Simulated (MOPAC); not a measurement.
# AlBNH5O (SMILES B[O][AlH][NH2]): a chain of runs

Aim: a structure relaxation (singlet AlBNH5O, MNDO), then vibrational wavenumbers (singlet AlBNH5O, MNDO), then the charge distribution (singlet AlBNH5O, MNDO), then the vertical excitations (singlet AlBNH5O, INDO/S(8 orbitals)), then a single-point energy (doublet AlBNH5O+, MNDO), then a geometry optimisation (doublet AlBNH5O+, MNDO) of AlBH5NO. 

The results are computed with MOPAC 23.2.5.

5 further runs of the same task are left out: 1 that didn't finish, 4 set aside as unsound or not needed.

### Step 1. Starting point

AlBNH5O has 9 atoms, charge 0, and is taken as a singlet. SMILES: `B[O][AlH][NH2]`. All atoms were displaced at random from a relaxed shape. The run starts from this shape.

Bond lengths: B1–O2 1.334 Å, O2–Al3 1.620 Å, Al3–N4 1.824 Å, B1–H5 1.166 Å, B1–H6 1.124 Å, Al3–H7 1.371 Å, N4–H8 1.036 Å, N4–H9 1.006 Å. Angles: B1–O2–Al3 171.1°, O2–Al3–N4 121.5°, O2–B1–H5 121.1°, O2–B1–H6 113.5°, O2–Al3–H7 117.2°, N4–Al3–H7 121.2°, Al3–N4–H8 127.1°, Al3–N4–H9 133.1°, H5–B1–H6 121.9°, H8–N4–H9 99.7°.

### Step 2. A geometry optimisation at MNDO (COSMO methanol) (run 1)

File calc.mop:

```
MNDO SINGLET CYCLES=300 GNORM=0.05 EPS=32.6 AUX(PRECISION=6) THREADS=1
AlBH5NO
B[O][AlH][NH2]
B     -1.966383 +1     0.715865 +1     0.663667 +1
O     -0.712316 +1     0.318957 +1     0.444408 +1
Al     0.861415 +1    -0.062029 +1     0.401728 +1
N      1.599106 +1    -0.901995 +1    -1.039334 +1
H     -2.373057 +1     1.708600 +1     0.205924 +1
H     -2.651788 +1    -0.117851 +1     0.977854 +1
H      1.633682 +1     0.342566 +1     1.460267 +1
H      1.121952 +1    -1.169988 +1    -1.919364 +1
H      2.537826 +1    -1.185705 +1    -1.262824 +1
```

Command:

```sh
$ mopac calc.mop
```

calc.out:

```text
MOPAC v23.2.5
MNDO CALCULATION RESULTS
[...]
 *  GNORM      - EXIT WHEN GRADIENT NORM DROPS BELOW 0.050
[...]
           Empirical Formula: H5 N O B Al  =     9 atoms
      MOLECULAR POINT GROUP   :   Cs
[...]
 CYCLE:     1 TIME:   0.000 TIME LEFT:  2.00D  GRAD.:   155.830 HEAT: -105.9275
[...]
 CYCLE:   110 TIME:   0.000 TIME LEFT:  2.00D  GRAD.:     0.053 HEAT: -121.3063
[...]
     SCF FIELD WAS ACHIEVED
[...]
          FINAL HEAT OF FORMATION =       -121.30634 KCAL/MOL =    -507.54573 KJ/MOL
          VAN DER WAALS AREA      =        118.04 SQUARE ANGSTROMS
          DIELECTRIC ENERGY       =         -0.19909 EV
          COSMO AREA              =        118.04 SQUARE ANGSTROMS
          COSMO VOLUME            =        103.32 CUBIC ANGSTROMS
          GRADIENT NORM           =          0.05332          =       0.01777 PER ATOM
          IONIZATION POTENTIAL    =          9.996069 EV
          HOMO LUMO ENERGIES (EV) =         -9.996  1.332
          NO. OF FILLED LEVELS    =         11
          MOLECULAR WEIGHT        =         72.8371         POINT GROUP:  C1
[...]
                             CARTESIAN COORDINATES
   1    B       -1.917274289     0.594255000     0.544770746
   2    O       -0.636356772     0.505354441     0.381018951
   3   Al        0.933990958    -0.079333146     0.416716340
   4    N        1.454674855    -0.863287706    -0.993882891
   5    H       -2.494094246     1.563864731     0.207103943
   6    H       -2.546618008    -0.275675710     1.029534563
   7    H        1.733793638     0.130615285     1.550269396
   8    H        0.907280490    -1.016835793    -1.804671721
   9    H        2.367698732    -1.223492399    -1.125429146
           Empirical Formula: H5 N O B Al  =     9 atoms
      MOLECULAR POINT GROUP   :   C1
[...]
              NET ATOMIC CHARGES AND DIPOLE CONTRIBUTIONS
  ATOM NO.   TYPE          CHARGE      No. of ELECS.   s-Pop       p-Pop
    1          B           0.129018        2.8710     1.16324     1.70774
    2          O          -0.432224        6.4322     1.67599     4.75624
    3         Al           1.013347        1.9867     0.76863     1.21802
    4          N          -0.555207        5.5552     1.50190     4.05331
    5          H          -0.086690        1.0867     1.08669
    6          H          -0.090953        1.0910     1.09095
    7          H          -0.261598        1.2616     1.26160
    8          H           0.141789        0.8582     0.85821
    9          H           0.142517        0.8575     0.85748
 DIPOLE           X         Y         Z       TOTAL
 POINT-CHG.     3.011    -0.990    -0.258     3.180
 HYBRID        -0.270    -0.288    -0.854     0.941
 SUM            2.741    -1.278    -1.112     3.222
[...]
 * JOB ENDED NORMALLY *
[...]
```

Run time: 0.48 s. Hardware: 1 thread of Arm Neoverse V1, shared host.

Steps, from the record of the run:

```
step  energy from the first frame kept (eV)  largest force (eV/Å)
   0                                 0.0000                3.6510
   5                                -0.6068                0.7618
  10                                -0.6509                0.1067
  15                                -0.6566                0.1204
  20                                -0.6637                0.0363
  25                                -0.6639                0.0238
  30                                -0.6637                0.0057
  35                                -0.6645                0.0050
  40                                -0.6647                0.0055
  45                                -0.6649                0.0066
  50                                -0.6648                0.0057
  55                                -0.6650                0.0172
  60                                -0.6651                0.0158
  65                                -0.6652                0.0105
  70                                -0.6652                0.1575
  75                                -0.6665                0.0020
  80                                -0.6667                0.0095
  85                                -0.6663                0.0149
  90                                -0.6669                0.0205
  95                                -0.6673                0.0027
 100                                -0.6669                0.0019
 105                                -0.6666                0.0239
 109                                -0.6669                0.0016
```

After the run. Bond lengths: B1–O2 1.294 Å, O2–Al3 1.676 Å, Al3–N4 1.696 Å, B1–H5 1.178 Å, B1–H6 1.178 Å, Al3–H7 1.403 Å, N4–H8 0.990 Å, N4–H9 0.990 Å. Angles: B1–O2–Al3 161.5°, O2–Al3–N4 115.5°, O2–B1–H5 120.3°, O2–B1–H6 122.0°, O2–Al3–H7 119.9°, N4–Al3–H7 124.5°, Al3–N4–H8 125.7°, Al3–N4–H9 124.2°, H5–B1–H6 117.7°, H8–N4–H9 110.2°.

### Step 3. The harmonic vibrations at MNDO (COSMO methanol) (run 2)

File calc.mop:

```
MNDO SINGLET FORCE ISOTOPE THERMO(200,400,100) EPS=32.6 AUX(PRECISION=9) THREADS=1


B -1.917274 1 0.594255 1 0.544771 1
O -0.636357 1 0.505354 1 0.381019 1
Al 0.933991 1 -0.079333 1 0.416716 1
N 1.454675 1 -0.863288 1 -0.993883 1
H -2.494094 1 1.563865 1 0.207104 1
H -2.546618 1 -0.275676 1 1.029535 1
H 1.733794 1 0.130615 1 1.550269 1
H 0.907280 1 -1.016836 1 -1.804672 1
H 2.367699 1 -1.223492 1 -1.125429 1
```

Command:

```sh
$ mopac calc.mop
```

calc.out:

```text
MOPAC v23.2.5
MNDO CALCULATION RESULTS
[...]
           Empirical Formula: H5 N O B Al  =     9 atoms
      MOLECULAR POINT GROUP   :   C1
[...]
 DIPOLE           X         Y         Z       TOTAL
 POINT-CHG.     3.081     0.757     0.231     3.181
 HYBRID        -0.140    -0.122     0.923     0.941
 SUM            2.941     0.635     1.153     3.223
          GRADIENT NORM =   0.17889
[...]
          ZERO POINT ENERGY      38.903 KCAL/MOL
[...]
 FREQUENCY            56.26         B 1 -- O 2         +29.1% (858.0%)      0.2%
[...]
 FREQUENCY            90.79         Al3 -- N 4         +22.3% (474.1%)      0.1%
[...]
 FREQUENCY          2844.87         B 1 -- H 6         +71.2% ( 85.0%)     97.8%
[...]
 FREQUENCY          2869.31         B 1 -- H 5         +70.2% ( 86.2%)     99.5%
[...]
 FREQUENCY          3670.13         N 4 -- H 8         +50.7% ( 72.7%)     97.4%
[...]
 FREQUENCY          3704.40         N 4 -- H 9         +50.9% ( 70.5%)     97.5%
[...]
   TEMP. (K)   PARTITION FUNCTION   H.O.F.    ENTHALPY  HEAT CAPACITY ENTROPY
                                   KCAL/MOL   CAL/MOLE    CAL/K/MOL  CAL/K/MOL
 298.00  VIB.     0.5111D+02                  2476.2373    15.3350    16.1272
         ROT.     0.6197D+05                   888.2803     2.9808    24.9083
         INT.     0.3167D+07                  3364.5176    18.3158    41.0355
         TRA.     0.6010D+27                  1480.4672     4.9680    38.7710
         TOT.                     -121.307    4844.9847    23.2838    79.8065
 200.00  VIB.     0.1247D+02                  1172.4320    11.1573    10.8772
         ROT.     0.3407D+05                   596.1613     2.9808    23.7197
[...]
           FORCE CONSTANT IN CARTESIAN COORDINATES (Millidynes/A)
    ATOM   CHEMICAL       X               Y               Z
   NUMBER   SYMBOL  FORCE CONSTANT  FORCE CONSTANT  FORCE CONSTANT
      1       B       13.051361        6.958667        2.212607
      2       O       14.482220        0.949616        0.580669
      3      Al        5.631674        1.038989        5.613804
      4       N        9.552768        1.091372       10.180718
      5       H        1.837975        3.434954        0.284385
      6       H        1.910457        3.320318        0.281108
      7       H        0.751040        0.253168        1.993573
      8       H        2.251218        0.496250        5.947493
      9       H        6.937728        0.626806        1.135122
[...]
 * JOB ENDED NORMALLY *
[...]
```

Wall time 0.22 s (1 thread of Arm Neoverse V1, shared host).

### Step 4. Energy and one-electron properties at MNDO (COSMO methanol) (run 3)

File run.mop:

```
mndo disp eps=32.6 super density 1scf threads=1 aux(precision=6)
AlBH5NO

B     -1.917274 1     0.594255 1     0.544771 1
O     -0.636357 1     0.505354 1     0.381019 1
Al     0.933991 1    -0.079333 1     0.416716 1
N      1.454675 1    -0.863288 1    -0.993883 1
H     -2.494094 1     1.563865 1     0.207104 1
H     -2.546618 1    -0.275676 1     1.029535 1
H      1.733794 1     0.130615 1     1.550269 1
H      0.907280 1    -1.016836 1    -1.804672 1
H      2.367699 1    -1.223492 1    -1.125429 1
```

Command:

```sh
$ mopac run.mop
```

run.out:

```text
MOPAC v23.2.5
MNDO CALCULATION RESULTS
[...]
           Empirical Formula: H5 N O B Al  =     9 atoms
      MOLECULAR POINT GROUP   :   C1
[...]
     SCF FIELD WAS ACHIEVED
[...]
                              SUM =       -121.30638 KCAL/MOL = FINAL HEAT OF FORMATION
          VAN DER WAALS AREA      =        118.04 SQUARE ANGSTROMS
          TOTAL ENERGY            =       -722.13762 EV
          ELECTRONIC ENERGY       =       -710.31844 EV
          CORE-CORE REPULSION     =        -11.81918 EV
          DIELECTRIC ENERGY       =         -0.19904 EV
          COSMO AREA              =        118.04 SQUARE ANGSTROMS
          COSMO VOLUME            =        103.32 CUBIC ANGSTROMS
          IONIZATION POTENTIAL    =          9.996015 EV
          HOMO LUMO ENERGIES (EV) =         -9.996  1.332
          NO. OF FILLED LEVELS    =         11
[...]
                             CARTESIAN COORDINATES
   1    B       -1.917274000     0.594255000     0.544771000
   2    O       -0.636357000     0.505354000     0.381019000
   3   Al        0.933991000    -0.079333000     0.416716000
   4    N        1.454675000    -0.863288000    -0.993883000
   5    H       -2.494094000     1.563865000     0.207104000
   6    H       -2.546618000    -0.275676000     1.029535000
   7    H        1.733794000     0.130615000     1.550269000
   8    H        0.907280000    -1.016836000    -1.804672000
   9    H        2.367699000    -1.223492000    -1.125429000
           Empirical Formula: H5 N O B Al  =     9 atoms
      MOLECULAR POINT GROUP   :   C1
[...]
              NET ATOMIC CHARGES AND DIPOLE CONTRIBUTIONS
  ATOM NO.   TYPE          CHARGE      No. of ELECS.   s-Pop       p-Pop
    1          B           0.129046        2.8710     1.16325     1.70771
    2          O          -0.432231        6.4322     1.67598     4.75625
    3         Al           1.013259        1.9867     0.76866     1.21808
    4          N          -0.555203        5.5552     1.50190     4.05330
    5          H          -0.086665        1.0867     1.08667
    6          H          -0.090954        1.0910     1.09095
    7          H          -0.261559        1.2616     1.26156
    8          H           0.141790        0.8582     0.85821
    9          H           0.142517        0.8575     0.85748
 DIPOLE           X         Y         Z       TOTAL
 POINT-CHG.     3.010    -0.989    -0.258     3.179
 HYBRID        -0.270    -0.288    -0.854     0.941
 SUM            2.740    -1.277    -1.112     3.221
[...]
 * JOB ENDED NORMALLY *
[...]
```

It took 0.02 s on 1 thread of Arm Neoverse V1, shared host.

Atomic charges (e):

```
atom  program's own
  B1         +0.129
  O2         -0.432
 Al3         +1.013
  N4         -0.555
  H5         -0.087
  H6         -0.091
  H7         -0.262
  H8         +0.142
  H9         +0.143
```

(Part 1 of 2 ends here.)
